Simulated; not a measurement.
# ZrIn3: the cost of one run

Computed with an electronic-structure code (DFT PBE, scalar-relativistic, plane waves, PAW, unless a step's input says otherwise).

**1. The structure to begin with**

The structure is tetragonal, space group I4/mmm (No. 139). Conventional cell: a = 4.263 Å, b = 4.263 Å, c = 9.870 Å, α = 90.00°, β = 90.00°, γ = 90.00°. Zr (site symmetry 4/mmm) has 12 In at 3.01 to 3.26 Å as nearest neighbours. In (site symmetry -4m2) has 8 In at 3.01 to 3.26 Å and 4 Zr at 3.26 Å as nearest neighbours. In (site symmetry 4/mmm) is surrounded by 4 Zr at 3.01 Å and 8 In at 3.26 Å.

Coordinates:

```cif
data_structure
_symmetry_space_group_name_H-M 'I4/mmm'
_symmetry_Int_Tables_number 139
_cell_length_a 4.2630
_cell_length_b 4.2630
_cell_length_c 9.8702
_cell_angle_alpha 90.000
_cell_angle_beta 90.000
_cell_angle_gamma 90.000
_cell_volume 179.38
loop_
_atom_site_label
_atom_site_type_symbol
_atom_site_symmetry_multiplicity
_atom_site_Wyckoff_symbol
_atom_site_fract_x
_atom_site_fract_y
_atom_site_fract_z
_atom_site_occupancy
Zr1 Zr 2 a 0.00000 0.00000 0.00000 1
In1 In 4 d 0.50000 0.00000 0.25000 1
In2 In 2 b 0.50000 0.50000 0.00000 1
```

The structure comes from the Materials Project (structure only).

**2. A distortion that keeps the symmetry**

Against the listed cell: strain xx, yy, zz, yz, xz, xy = -1.8, -1.8, -4.8, +0.0, +0.0, +0.0 %.

File input.yaml:

```yaml
crystal:
  lattice:
    - [-2.0929352191, 2.0929352191, 4.6977301692]
    - [2.0929352191, -2.0929352191, 4.6977301692]
    - [2.0929352191, 2.0929352191, -4.6977301692]
  atoms:
    - { symbol: Zr, position: [0.0, 0.0, 0.0] }
    - { symbol: In, position: [0.25, 0.75, 0.5] }
    - { symbol: In, position: [0.75, 0.25, 0.5] }
    - { symbol: In, position: [0.5, 0.5, 0.0] }
basis:
  ecutwfc: 420
kpoints:
  mp_grid: { grid: [14, 14, 14] }
hamiltonian:
  xc: pbe
scf:
  occupations: { method: gaussian, width: 0.1 }
output:
  forces: true
  stress: true
  eigenvalues: true
```

Run with:

```sh
$ dft run input.yaml --threads 1 --pin off --max-ram 1331MiB --backend cpu --events-out ev --progress --plain --runs-dir out
```

Q: Estimate wall time and peak memory on 1 thread of an x86-64 CPU, shared host.

About 56 s, with a peak of 0.74 GiB.
